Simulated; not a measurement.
# Si3AsF: from a guess to a relaxed structure, part 2 of 2

The task: take a trial cell of Si3AsF to zero force and stress.

DFT PBE, scalar-relativistic, plane waves, PAW. The steps go on from the part before.

## 4. Final relaxation

The end of the coarse run is made exact in the group found at a tolerance of 0.06 Å and reduced to its primitive cell.

The input, input.yaml:

```yaml
crystal:
  lattice:
    - [4.8195998162, 0.0, 0.0]
    - [0.0, 4.8195998162, 0.0]
    - [0.0, 0.0, 4.8195998162]
  atoms:
    - { symbol: Si, position: [0.0, 0.5, 0.5] }
    - { symbol: Si, position: [0.5, 0.0, 0.5] }
    - { symbol: Si, position: [0.5, 0.5, 0.0] }
    - { symbol: As, position: [0.5, 0.5, 0.5] }
    - { symbol: F, position: [0.0, 0.0, 0.0] }
basis:
  ecutwfc: 420
kpoints:
  mp_grid: { grid: [8, 8, 8] }
hamiltonian:
  xc: pbe
scf:
  occupations: { method: gaussian, width: 0.1 }
output:
  forces: true
  stress: true
  eigenvalues: true
  write_density: true
  write_potential: true
  elf: true
  volumetric_format: npy
relax:
  adjacent_minimum: "off"
  f_tol: 0.01
  max_steps: 80
  cell: { stress_tol: 0.05 }
```

On the command line:

```bash
> dft run input.yaml --threads 1 --pin off --max-ram 2560MiB --backend cpu --events-out ev --progress --plain --runs-dir out
```

The log of the run:

```text
Warning: RAYON_NUM_THREADS=1 ignored (pool sized by the plan → 1); use --threads N
Engine: dft, x86_64-unknown-linux-gnu
Pseudopotentials: kind: paw
Pseudopotential: Si, paw, valence charge 4, recommended cutoff 420 eV (normal), Si.paw
Pseudopotential: As, paw, valence charge 15, recommended cutoff 420 eV (normal), As.paw
Pseudopotential: F, paw, valence charge 7, recommended cutoff 420 eV (normal), F.paw
Functional definition: PBE
  parameter kappa = 0.804
  parameter beta = 0.06672455060314922
  exchange = pbe_x(kappa = kappa, mu = beta*pi^2/3)
  correlation = pbe_c(beta = beta)
Crystal: 5 atoms, lattice volume = 111.952 Å³
Basis set: ecut = 420 eV, 2109 PW (Γ), exchange–correlation on 72×72×72 points (8 copies of the dense FFT grid, shifted against one another)
Bands: 22, of which v1, the nominal top of the filled ones, is band 17 counted from 1 (16 counted from 0)
Symmetry: 48 space group operations
Space group: Pm-3m (ITA 221), of the structure as read, at distance tolerance 4.8e-5 Å
k-points: 35 of 512
Non-local potential: Si, projectors of the file, l = 0: 2, l = 1: 2, l = 2: 2
Non-local potential: As, projectors of the file, l = 0: 2, l = 1: 2, l = 2: 3, l = 3: 1
Non-local potential: F, projectors of the file, l = 0: 2, l = 1: 2, l = 2: 1
PAW form: soft (Blöchl's): semilocal exchange-correlation on the pseudo side does not see the compensation charge
PAW one-centre angular grid: Si, 110 points (default); XC on 64 Gauss nodes
PAW one-centre angular grid: As, 590 points (default); XC on 64 Gauss nodes
PAW one-centre angular grid: F, 110 points (default); XC on 64 Gauss nodes
Initial density: superposition of atomic densities (neutral atoms: chi_scale 0, normalization atom), corrected by the library's trained network
Initial wavefunctions: pseudopotential atomic-orbital guess
Functional: x = pbe(κ = 0.804, μ = 0.2195149727645171), c = pbe(β = 0.06672455060314922)
SCF iter   1: F=—  HF=-7564.691039 eV  |F-HF|=—  |Δ(HF+E_count)|=         —  Δρ=5.24e-3  dr2=3.62e-2  ethr=1.77e-3  ⟨swp⟩=7.1  Hψ=4069  notcnv=0
preconditioner: auto → Kerker (q_TF=auto, 2.237 Å⁻¹)  [metal: Δε(μ)=0.048 eV  Ē_g=6.197 eV  σ=0.100 eV  W_gap=0.26  n_scr=18 (ndim 8)  ℏωp=16.5 eV  f_vac=0.000  D(μ)=3.25/eV (n_scr^D=26)]
SCF iter   2: F=—  HF=-7564.686456 eV  |F-HF|=—  |Δ(HF+E_count)|=   4.58e-3  Δρ=3.15e-3  dr2=1.44e-2  ethr=1.06e-4  ⟨swp⟩=1.1  Hψ=1054  notcnv=0
SCF iter   3: F=—  HF=-7564.683719 eV  |F-HF|=—  |Δ(HF+E_count)|=   2.74e-3  Δρ=5.62e-4  dr2=5.59e-4  ethr=4.25e-5  ⟨swp⟩=2.3  Hψ=1237  notcnv=0
SCF iter   4: F=—  HF=-7564.683600 eV  |F-HF|=—  |Δ(HF+E_count)|=   1.19e-4  Δρ=3.15e-4  dr2=1.45e-4  ethr=1.64e-6  ⟨swp⟩=2.1  Hψ=1283  notcnv=0  defer=1
SCF iter   5: F=—  HF=-7564.683654 eV  |F-HF|=—  |Δ(HF+E_count)|=   5.37e-5  Δρ=1.45e-4  dr2=4.40e-5  ethr=4.26e-7  ⟨swp⟩=2.9  Hψ=1299  notcnv=0
SCF iter   6: F=—  HF=-7564.683622 eV  |F-HF|=—  |Δ(HF+E_count)|=   3.20e-5  Δρ=3.81e-5  dr2=3.11e-6  ethr=1.29e-7  ⟨swp⟩=2.0  Hψ=1303  notcnv=0  defer=1
SCF iter   7: F=—  HF=-7564.683622 eV  |F-HF|=—  |Δ(HF+E_count)|=   5.35e-7  Δρ=1.27e-5  dr2=3.46e-7  ethr=9.15e-9  ⟨swp⟩=2.2  Hψ=1344  notcnv=0  defer=1
SCF iter   8: F=-7564.683622 eV  HF=-7564.683622 eV  |F-HF|=3.40e-9  |Δ(HF+E_count)|=   3.79e-8  Δρ=2.17e-6  dr2=1.16e-8  ethr=2.94e-10  ⟨swp⟩=10.5  Hψ=4708  notcnv=0
SCF 1 converged in 8 iterations: F = -7564.683622 eV  dr2 = 1.16e-8
relax step   1: F+E_penalty+E_count = -7564.68362212 eV  Δ(F+E_penalty+E_count) = +0.000e0 eV  max|allowed force component| = 3.215e-30 eV/Å  Δτ_max = 0.0000 Å  P = +1.473 GPa  Ω = 111.952 Å³  (8 SCF iters, dr2 threshold 1.00e-7 eV, accepted)
Crystal: 5 atoms, lattice volume = 114.526 Å³
Basis set: ecut = 420 eV, 2205 PW (Γ), exchange–correlation on 72×72×72 points (8 copies of the dense FFT grid, shifted against one another)
Initial density: handed on by an earlier stage of this run
Initial wavefunctions: those handed on with the density
iter 1 solved again at ethr=1.02e-4 eV; its pass at ethr=3.10e-3 eV (dr2=3.45e-2 eV) is discarded
SCF iter   1: F=—  HF=-7564.703585 eV  |F-HF|=—  |Δ(HF+E_count)|=         —  Δρ=4.49e-3  dr2=3.59e-2  ethr=1.02e-4  ⟨swp⟩=1.0  Hψ=4459  notcnv=0
preconditioner: auto → Kerker (q_TF=auto, 2.228 Å⁻¹)  [metal: Δε(μ)=0.064 eV  Ē_g=6.105 eV  σ=0.100 eV  W_gap=0.34  n_scr=18 (ndim 8)  ℏωp=16.3 eV  f_vac=0.000  D(μ)=3.18/eV (n_scr^D=18)]
SCF iter   2: F=—  HF=-7564.699605 eV  |F-HF|=—  |Δ(HF+E_count)|=   3.98e-3  Δρ=1.67e-3  dr2=8.45e-3  ethr=1.02e-4  ⟨swp⟩=1.0  Hψ=770  notcnv=0
SCF iter   3: F=—  HF=-7564.698108 eV  |F-HF|=—  |Δ(HF+E_count)|=   1.50e-3  Δρ=3.67e-4  dr2=6.99e-4  ethr=2.49e-5  ⟨swp⟩=1.1  Hψ=772  notcnv=0
SCF iter   4: F=—  HF=-7564.697958 eV  |F-HF|=—  |Δ(HF+E_count)|=   1.49e-4  Δρ=1.64e-4  dr2=5.09e-5  ethr=2.06e-6  ⟨swp⟩=2.6  Hψ=1353  notcnv=0
SCF iter   5: F=—  HF=-7564.697897 eV  |F-HF|=—  |Δ(HF+E_count)|=   6.16e-5  Δρ=9.23e-5  dr2=1.35e-5  ethr=1.50e-7  ⟨swp⟩=2.2  Hψ=1239  notcnv=0
SCF iter   6: F=-7564.697900 eV  HF=-7564.697900 eV  |F-HF|=2.69e-7  |Δ(HF+E_count)|=   3.32e-6  Δρ=1.57e-5  dr2=1.44e-7  ethr=1.47e-9  ⟨swp⟩=7.9  Hψ=5652  notcnv=0
SCF 2 converged in 6 iterations: F = -7564.697900 eV  dr2 = 1.44e-7
relax step   2: F+E_penalty+E_count = -7564.69790035 eV  Δ(F+E_penalty+E_count) = -1.428e-2 eV  max|allowed force component| = 4.566e-31 eV/Å  Δτ_max = 0.0000 Å  P = +0.551 GPa  Ω = 114.526 Å³  energy of the carried Pulay correction = -1.847e-3 eV  (6 SCF iters, dr2 threshold 5.00e-7 eV, accepted)
Crystal: 5 atoms, lattice volume = 116.122 Å³
Basis set: ecut = 420 eV, 2301 PW (Γ), exchange–correlation on 72×72×72 points (8 copies of the dense FFT grid, shifted against one another)
iter 1 solved again at ethr=3.89e-5 eV; its pass at ethr=3.10e-3 eV (dr2=1.32e-2 eV) is discarded
SCF iter   1: F=—  HF=-7564.701756 eV  |F-HF|=—  |Δ(HF+E_count)|=         —  Δρ=2.78e-3  dr2=1.39e-2  ethr=3.89e-5  ⟨swp⟩=1.0  Hψ=3756  notcnv=0
preconditioner: auto → Kerker (q_TF=auto, 2.223 Å⁻¹)  [metal: Δε(μ)=0.026 eV  Ē_g=6.042 eV  σ=0.100 eV  W_gap=0.14  n_scr=18 (ndim 8)  ℏωp=16.2 eV  f_vac=0.000  D(μ)=3.34/eV (n_scr^D=26)]
SCF iter   2: F=—  HF=-7564.700301 eV  |F-HF|=—  |Δ(HF+E_count)|=   1.46e-3  Δρ=1.04e-3  dr2=3.24e-3  ethr=3.89e-5  ⟨swp⟩=1.0  Hψ=770  notcnv=0
SCF iter   3: F=—  HF=-7564.699755 eV  |F-HF|=—  |Δ(HF+E_count)|=   5.46e-4  Δρ=2.32e-4  dr2=2.89e-4  ethr=9.53e-6  ⟨swp⟩=1.0  Hψ=770  notcnv=0
SCF iter   4: F=—  HF=-7564.699644 eV  |F-HF|=—  |Δ(HF+E_count)|=   1.11e-4  Δρ=1.07e-4  dr2=2.87e-5  ethr=8.49e-7  ⟨swp⟩=2.7  Hψ=1299  notcnv=0
SCF iter   5: F=—  HF=-7564.699634 eV  |F-HF|=—  |Δ(HF+E_count)|=   9.97e-6  Δρ=6.77e-5  dr2=6.77e-6  ethr=8.45e-8  ⟨swp⟩=2.1  Hψ=1071  notcnv=0
SCF iter   6: F=-7564.699636 eV  HF=-7564.699636 eV  |F-HF|=1.06e-7  |Δ(HF+E_count)|=   1.89e-6  Δρ=1.12e-5  dr2=7.32e-8  ethr=1.47e-9  ⟨swp⟩=7.1  Hψ=5130  notcnv=0
SCF 3 converged in 6 iterations: F = -7564.699636 eV  dr2 = 7.32e-8
relax step   3: F+E_penalty+E_count = -7564.69963634 eV  Δ(F+E_penalty+E_count) = -1.736e-3 eV  max|allowed force component| = 4.418e-30 eV/Å  Δτ_max = 0.0000 Å  P = +0.029 GPa  Ω = 116.122 Å³  energy of the carried Pulay correction = -2.972e-3 eV  (6 SCF iters, dr2 threshold 5.00e-7 eV, accepted)
Initial wavefunctions: pseudopotential atomic-orbital guess (no wavefunctions were taken with the density)
iter 1 solved again at ethr=4.59e-7 eV; its pass at ethr=3.10e-3 eV (dr2=1.56e-4 eV) is discarded
SCF iter   1: F=—  HF=-7564.703410 eV  |F-HF|=—  |Δ(HF+E_count)|=         —  Δρ=1.94e-4  dr2=8.08e-6  ethr=4.59e-7  ⟨swp⟩=3.0  Hψ=5969  notcnv=0
preconditioner: auto → Kerker (q_TF=auto, 2.223 Å⁻¹)  [metal: Δε(μ)=0.013 eV  Ē_g=6.028 eV  σ=0.100 eV  W_gap=0.07  n_scr=18 (ndim 8)  ℏωp=16.2 eV  f_vac=0.000  D(μ)=3.45/eV (n_scr^D=26)]
SCF iter   2: F=—  HF=-7564.703378 eV  |F-HF|=—  |Δ(HF+E_count)|=   3.17e-5  Δρ=8.17e-5  dr2=9.75e-7  ethr=2.38e-8  ⟨swp⟩=2.0  Hψ=1151  notcnv=0
SCF iter   3: F=—  HF=-7564.703385 eV  |F-HF|=—  |Δ(HF+E_count)|=   6.39e-6  Δρ=1.68e-5  dr2=1.09e-7  ethr=2.87e-9  ⟨swp⟩=2.0  Hψ=1171  notcnv=0
SCF iter   4: F=—  HF=-7564.703385 eV  |F-HF|=—  |Δ(HF+E_count)|=   2.85e-7  Δρ=1.69e-6  dr2=3.42e-9  ethr=3.20e-10  ⟨swp⟩=2.0  Hψ=1320  notcnv=0
SCF iter   5: F=—  HF=-7564.703385 eV  |F-HF|=—  |Δ(HF+E_count)|=   3.37e-9  Δρ=7.99e-7  dr2=1.70e-9  ethr=1.01e-11  ⟨swp⟩=2.0  Hψ=1303  notcnv=0
SCF iter   6: F=—  HF=-7564.703385 eV  |F-HF|=—  |Δ(HF+E_count)|=   1.38e-9  Δρ=1.82e-7  dr2=7.53e-11  ethr=5.00e-12  ⟨swp⟩=2.0  Hψ=1111  notcnv=0
SCF iter   7: F=-7564.703385 eV  HF=-7564.703385 eV  |F-HF|=6.37e-12  |Δ(HF+E_count)|=  3.64e-11  Δρ=4.87e-8  dr2=3.38e-12  ethr=1.00e-12  ⟨swp⟩=5.9  Hψ=3295  notcnv=0
SCF 4 converged in 7 iterations: F = -7564.703385 eV  dr2 = 3.38e-12
relax step   4: F+E_penalty+E_count = -7564.70338485 eV  Δ(F+E_penalty+E_count) = -3.749e-3 eV  max|allowed force component| = 4.155e-30 eV/Å  Δτ_max = 0.0000 Å  P = +0.094 GPa  Ω = 116.122 Å³  stress off target by 9.36e-2 GPa  SCF on the basis re-selected at this cell (its energy is not comparable with the rows above)  (7 SCF iters)
basis re-selected at this cell: Δ(F+E_penalty+E_count) = -3.749e-3 eV, ΔP = +0.065 GPa vs the last step (what re-selecting the basis moved, of the pressure what is left beyond the Pulay correction that the steps carried, after the strain that the cell walked since its last selection, with what the two solves' SCF thresholds leave and, on support functions, any second-order correction that the steps lacked; it is no measure of the basis error at this ecutwfc). This SCF's stress stands 9.36e-2 GPa from its target on what of the cell is left free (relax.cell.stress_tol is 5.00e-2 GPa) and its largest allowed force component is 4.15e-30 eV/Å (relax.f_tol is 1.00e-2 eV/Å): not within both, so this SCF does not close the relaxation
Crystal: 5 atoms, lattice volume = 116.413 Å³
iter 1 solved again at ethr=1.32e-6 eV; its pass at ethr=3.10e-3 eV (dr2=4.50e-4 eV) is discarded
SCF iter   1: F=—  HF=-7564.703387 eV  |F-HF|=—  |Δ(HF+E_count)|=         —  Δρ=5.14e-4  dr2=4.72e-4  ethr=1.32e-6  ⟨swp⟩=1.0  Hψ=3662  notcnv=0
preconditioner: auto → Kerker (q_TF=auto, 2.222 Å⁻¹)  [metal: Δε(μ)=0.029 eV  Ē_g=6.017 eV  σ=0.100 eV  W_gap=0.16  n_scr=18 (ndim 8)  ℏωp=16.1 eV  f_vac=0.000  D(μ)=3.46/eV (n_scr^D=26)]
SCF iter   2: F=—  HF=-7564.703340 eV  |F-HF|=—  |Δ(HF+E_count)|=   4.73e-5  Δρ=1.98e-4  dr2=1.12e-4  ethr=1.32e-6  ⟨swp⟩=1.0  Hψ=770  notcnv=0
SCF iter   3: F=—  HF=-7564.703321 eV  |F-HF|=—  |Δ(HF+E_count)|=   1.87e-5  Δρ=4.08e-5  dr2=8.95e-6  ethr=3.30e-7  ⟨swp⟩=1.0  Hψ=770  notcnv=0
SCF iter   4: F=—  HF=-7564.703270 eV  |F-HF|=—  |Δ(HF+E_count)|=   5.05e-5  Δρ=1.74e-5  dr2=6.00e-7  ethr=2.63e-8  ⟨swp⟩=2.4  Hψ=1375  notcnv=0
SCF iter   5: F=—  HF=-7564.703270 eV  |F-HF|=—  |Δ(HF+E_count)|=   1.47e-7  Δρ=9.99e-6  dr2=1.47e-7  ethr=1.76e-9  ⟨swp⟩=2.3  Hψ=1247  notcnv=0
SCF iter   6: F=-7564.703270 eV  HF=-7564.703270 eV  |F-HF|=2.27e-9  |Δ(HF+E_count)|=   3.70e-8  Δρ=1.85e-6  dr2=2.00e-9  ethr=6.45e-11  ⟨swp⟩=6.3  Hψ=4798  notcnv=0
SCF 5 converged in 6 iterations: F = -7564.703270 eV  dr2 = 2.00e-9
relax step   5: F+E_penalty+E_count = -7564.70327024 eV  Δ(F+E_penalty+E_count) = +1.146e-4 eV  max|allowed force component| = 9.992e-31 eV/Å  Δτ_max = 0.0000 Å  P = +0.006 GPa  Ω = 116.413 Å³  energy of the carried Pulay correction = -2.049e-4 eV  (6 SCF iters, dr2 threshold 2.19e-8 eV, accepted)
iter 1 solved again at ethr=3.90e-7 eV; its pass at ethr=3.10e-3 eV (dr2=1.33e-4 eV) is discarded
SCF iter   1: F=—  HF=-7564.703518 eV  |F-HF|=—  |Δ(HF+E_count)|=         —  Δρ=2.17e-5  dr2=4.26e-8  ethr=3.90e-7  ⟨swp⟩=3.0  Hψ=5944  notcnv=0
eigensolver tolerance schedule: the retry pair's looser diagonalisation over-reported the residual by 3109.02 of it (diagonalisation noise at 0.64 of the residual, at the tolerance the schedule requests for it); recorded, not acted on — ethr = c·dr2/N_el stays at c = 1.0e-1
preconditioner: auto → Kerker (q_TF=auto, 2.222 Å⁻¹)  [metal: Δε(μ)=0.030 eV  Ē_g=6.015 eV  σ=0.100 eV  W_gap=0.17  n_scr=18 (ndim 8)  ℏωp=16.1 eV  f_vac=0.000  D(μ)=3.48/eV (n_scr^D=26)]
SCF iter   2: F=—  HF=-7564.703474 eV  |F-HF|=—  |Δ(HF+E_count)|=   4.46e-5  Δρ=1.03e-5  dr2=5.98e-9  ethr=1.25e-10  ⟨swp⟩=3.3  Hψ=1517  notcnv=0
SCF iter   3: F=—  HF=-7564.703475 eV  |F-HF|=—  |Δ(HF+E_count)|=   1.85e-6  Δρ=2.16e-6  dr2=6.41e-10  ethr=1.76e-11  ⟨swp⟩=2.0  Hψ=1174  notcnv=0
SCF iter   4: F=—  HF=-7564.703476 eV  |F-HF|=—  |Δ(HF+E_count)|=   8.01e-8  Δρ=1.99e-7  dr2=1.00e-10  ethr=1.89e-12  ⟨swp⟩=2.0  Hψ=1354  notcnv=0
iter 5 did not close the SCF: its close was put off for the readings that it lacked (scf_convergence_deferred on its scf_iter line)
SCF iter   5: F=-7564.703476 eV  HF=-7564.703476 eV  |F-HF|=2.36e-10  |Δ(HF+E_count)|=  2.02e-10  Δρ=1.60e-7  dr2=3.77e-11  ethr=1.00e-12  ⟨swp⟩=2.0  Hψ=945  notcnv=0
SCF iter   6: F=-7564.703476 eV  HF=-7564.703476 eV  |F-HF|=3.64e-12  |Δ(HF+E_count)|=  2.47e-10  Δρ=3.84e-8  dr2=3.37e-12  ethr=1.00e-12  ⟨swp⟩=4.8  Hψ=3349  notcnv=0
SCF 6 converged in 6 iterations: F = -7564.703476 eV  dr2 = 3.37e-12
relax step   6: F+E_penalty+E_count = -7564.70347552 eV  Δ(F+E_penalty+E_count) = -2.053e-4 eV  max|allowed force component| = 7.749e-31 eV/Å  Δτ_max = 0.0000 Å  P = +0.008 GPa  Ω = 116.413 Å³  stress off target by 7.72e-3 GPa  SCF on the basis re-selected at this cell (its energy is not comparable with the rows above)  (6 SCF iters)
basis re-selected at this cell: Δ(F+E_penalty+E_count) = -2.053e-4 eV, ΔP = +0.002 GPa vs the last step (what re-selecting the basis moved, of the pressure what is left beyond the Pulay correction that the steps carried, after the strain that the cell walked since its last selection, with what the two solves' SCF thresholds leave and, on support functions, any second-order correction that the steps lacked; it is no measure of the basis error at this ecutwfc). This SCF's stress stands 7.72e-3 GPa from its target on what of the cell is left free (relax.cell.stress_tol is 5.00e-2 GPa) and its largest allowed force component is 7.75e-31 eV/Å (relax.f_tol is 1.00e-2 eV/Å): within both
SCF converged after 6 iterations
Free energy (F): -7564.703476 eV
Harris-Foulkes:  -7564.703476 eV  (|F-HF|=3.64e-12)
Internal energy: -7564.686066 eV  (E = F + TS)
E sigma→0 (E₀):  -7564.694771 eV
Entropy (-TS):   -0.017409 eV (-3.482 meV/atom)
Fermi energy:    4.202571 eV
--- Per-component energies (eV) ---
  E_band       = -356.231894
  E_kinetic    = 415.007044
  E_local      = -3297.398865  (includes V_loc(G=0)·N_el)
  E_nonlocal   = -517.482942
  E_hartree    = 1597.449464
  E_xc         = -318.768063
  E_vxc        = -313.388892  (∫ρ·V_xc dr)
  E_paw        = -3570.338121  (= ΣΔE_a)
  E_vpaw       = 162.130748  (= ΣTr[D̂ρ^β])
  E_aug_tail   = 0.002058  (compensation charges beyond the density's cutoff)
  E_ewald      = -1873.156641
  E_smearing   = -0.017409  (= −TS)
  E_closure    = -0.000000  (closes the sum)
  Σ components = -7564.703476   (vs F -7564.703476, Δ=0.00e0)
--- Forces (eV/Å), atoms counted from 1 ---
  atom   1  Si     0.00000000     0.00000000    -0.00000000
  atom   2  Si     0.00000000     0.00000000     0.00000000
  atom   3  Si    -0.00000000     0.00000000     0.00000000
  atom   4  As     0.00000000    -0.00000000     0.00000000
  atom   5  F      0.00000000    -0.00000000     0.00000000
  max |Σ_I F_I| component: 1.89e-30 eV/Å
--- Stress (GPa, compression-positive) ---
        0.007719       0.000000      -0.000000
        0.000000       0.007719       0.000000
       -0.000000       0.000000       0.007719
  P = ⅓ Tr σ = 0.0077 GPa (0.077 kbar)
--- Band table (eV; the first three rows and the last of 35) ---
  k-point 0: bands = ["-32.0244", "-32.0244", "-32.0010", "-32.0010", "-32.0010", "-15.9313", "-9.3468", "-1.5005", "-1.5005", "-1.3228", "-1.3228", "-1.3228", "-0.1470", "2.4169", "2.4169", "2.4169", "5.9551", "5.9551", "5.9551", "6.3658", "6.3658", "6.3658"]
  k-point 1: bands = ["-32.0244", "-32.0243", "-32.0010", "-32.0010", "-32.0010", "-15.9309", "-9.3100", "-2.5231", "-1.4840", "-1.2921", "-1.2921", "-0.7331", "0.4903", "2.4013", "2.4013", "2.4805", "5.6861", "5.6861", "5.7671", "6.1584", "6.2337", "6.2337"]
  k-point 2: bands = ["-32.0244", "-32.0242", "-32.0010", "-32.0010", "-32.0010", "-15.9300", "-9.2159", "-3.4563", "-1.4432", "-1.2144", "-1.2144", "-0.6464", "1.8683", "2.3531", "2.3531", "2.7495", "5.1317", "5.1317", "5.3796", "5.7071", "6.1406", "6.1406"]
  k-point 34: bands = ["-32.0237", "-32.0237", "-32.0010", "-32.0010", "-32.0010", "-15.9251", "-8.4288", "-4.0090", "-4.0090", "-4.0090", "1.3266", "1.3266", "1.3266", "3.5762", "3.5762", "3.5762", "5.7371", "5.7371", "5.9953", "5.9953", "5.9953", "8.2248"]
--- Relaxed structure (4 steps of the walk, 4 accepted, 2 SCFs on fresh bases) ---
  F+E_penalty+E_count = -7564.70347552 eV   max|allowed force component| = 7.749e-31 eV/Å   (the final SCF, on the basis selected at the relaxed cell)
  cell:  # Å, volume = 116.4128 Å³
    - [4.882776882453104, 1.4124740119480607e-33, 6.4197664812907865e-34]
    - [1.4124740119480607e-33, 4.882776882453104, -3.209883240645393e-35]
    - [6.4197664812907865e-34, -3.209883240645393e-35, 4.882776882453104]
  atoms:
    - { symbol: Si, position: [-1.6025773595932063e-36, 0.5, 0.5] }
    - { symbol: Si, position: [0.5, 8.741331052519144e-37, 0.5] }
    - { symbol: Si, position: [0.5, 0.5, 5.203173245867406e-38] }
    - { symbol: As, position: [0.5, 0.5, 0.5] }
    - { symbol: F, position: [2.7680881666058825e-36, -2.7680881665924047e-36, -2.0812692982182796e-37] }
```

Wall time 37 s (1 thread of Intel Xeon at 2.70GHz, shared host); peak memory 0.45 GiB.

The steps of the relaxation:

| step | energy from step 1 (eV/cell) | largest force component (eV/Å) | pressure (GPa) | volume (Å³) |
| --- | --- | --- | --- | --- |
| 1 | 0.0000 | 0.0000 | 1.47 | 111.95 |
| 2 | -0.0143 | 0.0000 | 0.55 | 114.53 |
| 3 | -0.0160 | 0.0000 | 0.03 | 116.12 |
| 4 | -0.0198 | 0.0000 | 0.09 | 116.12 |
| 5 | -0.0196 | 0.0000 | 0.01 | 116.41 |
| 6 | -0.0199 | 0.0000 | 0.01 | 116.41 |

Step 1 is the start. Steps 4, 6 each repeat the geometry before them on a plane-wave basis chosen anew, so the energy can jump there without any move.

|  | before | after | change |
| --- | --- | --- | --- |
| a (Å) | 4.820 | 4.883 | +1.3 % |
| b (Å) | 4.820 | 4.883 | +1.3 % |
| c (Å) | 4.820 | 4.883 | +1.3 % |
| volume (Å³/atom) | 22.39 | 23.28 | +4.0 % |
| shortest distance (Å) | 2.410 | 2.441 | +1.3 % |
| space group (0.01 Å) | Pm-3m | Pm-3m | same |

Forces and stress were held to the start's 48 operations: a distortion of lower symmetry was not tested.

Density in a lattice plane of the grid's cell (edges 4.88 and 4.88 Å, at 0.500 of the third edge), which holds Si and As.

Ten even steps from '0' (0.02 e/Å³) to '9' (27.59 e/Å³):
```
000000000000000000000000
000000000000000000000000
000000000000000000000000
000000000000000000000000
000000000000000000000000
000000000000000000000000
000000000000000000000000
000000000001210000000000
000000000025652000000000
000000000137973100000000
000000000025652000000000
000000000001210000000000
000000000000000000000000
000000000000000000000000
000000000000000000000000
000000000000000000000000
000000000000000000000000
000000000000000000000000
000000000000000000000000
000000000000000000000000
```
Columns run along the first of these edges and rows up along the second, over one cell in 24 and 20 even steps from the bottom left corner. Atoms in the plane (fractional): Si at (1.00, 0.50), Si at (0.50, 0.00), As at (0.50, 0.50).

ELF in the same plane.

Values, 12 rows by 12 columns:
```
0.08 0.10 0.25 0.63 0.79 0.65 0.56 0.65 0.79 0.63 0.25 0.10
0.32 0.25 0.19 0.36 0.64 0.78 0.82 0.78 0.64 0.36 0.19 0.25
0.73 0.63 0.36 0.26 0.43 0.64 0.71 0.64 0.43 0.26 0.36 0.63
0.80 0.79 0.64 0.43 0.51 0.60 0.62 0.60 0.51 0.43 0.64 0.79
0.62 0.65 0.78 0.64 0.60 0.48 0.32 0.48 0.60 0.64 0.78 0.65
0.76 0.56 0.82 0.71 0.62 0.32 0.25 0.32 0.62 0.71 0.82 0.56
0.62 0.65 0.78 0.64 0.60 0.48 0.32 0.48 0.60 0.64 0.78 0.65
0.80 0.79 0.64 0.43 0.51 0.60 0.62 0.60 0.51 0.43 0.64 0.79
0.73 0.63 0.36 0.26 0.43 0.64 0.71 0.64 0.43 0.26 0.36 0.63
0.32 0.25 0.19 0.36 0.64 0.78 0.82 0.78 0.64 0.36 0.19 0.25
0.08 0.10 0.25 0.63 0.79 0.65 0.56 0.65 0.79 0.63 0.25 0.10
0.05 0.08 0.32 0.73 0.80 0.62 0.76 0.62 0.80 0.73 0.32 0.08
```
Columns run along the first of these edges and rows up along the second, over one cell in 12 and 12 even steps from the bottom left corner. Atoms in the plane (fractional): Si at (1.00, 0.50), Si at (0.50, 0.00), As at (0.50, 0.50).

Both are smooth fields of the valence electrons: close to the nuclei they are not physical.

Outside the cores ELF peaks at 0.82 in the shell around Si, 0.9 Å from Si; 0.81 in the shell around F, 0.6 Å from F.

## 5. What came out

What follows sums up all 2 parts. Changes of volume or cell count from the first structure of part 1.

```
                                                              quantity                                                                      value
                                symmetry at the end (tolerance 0.05 Å)                                                space group Pm-3m (No. 221)
                                                     conventional cell  a = 4.883 Å, b = 4.883 Å, c = 4.883 Å, α = 90.00°, β = 90.00°, γ = 90.00°
                                                                volume                                                              23.28 Å³/atom
energy over the elements (uncorrected; H, N, O, F and Cl as molecules)                                                              +0.89 eV/atom
                                                       gap on the mesh                                                               none (metal)
```

In words: The space group Pm-3m (No. 221) is kept, and the volume per atom grows by 67.7 % from the first guess. With a positive formation energy it can't be a ground state. No finished test with a distortion of lower symmetry is shown, so the end may be a saddle point.
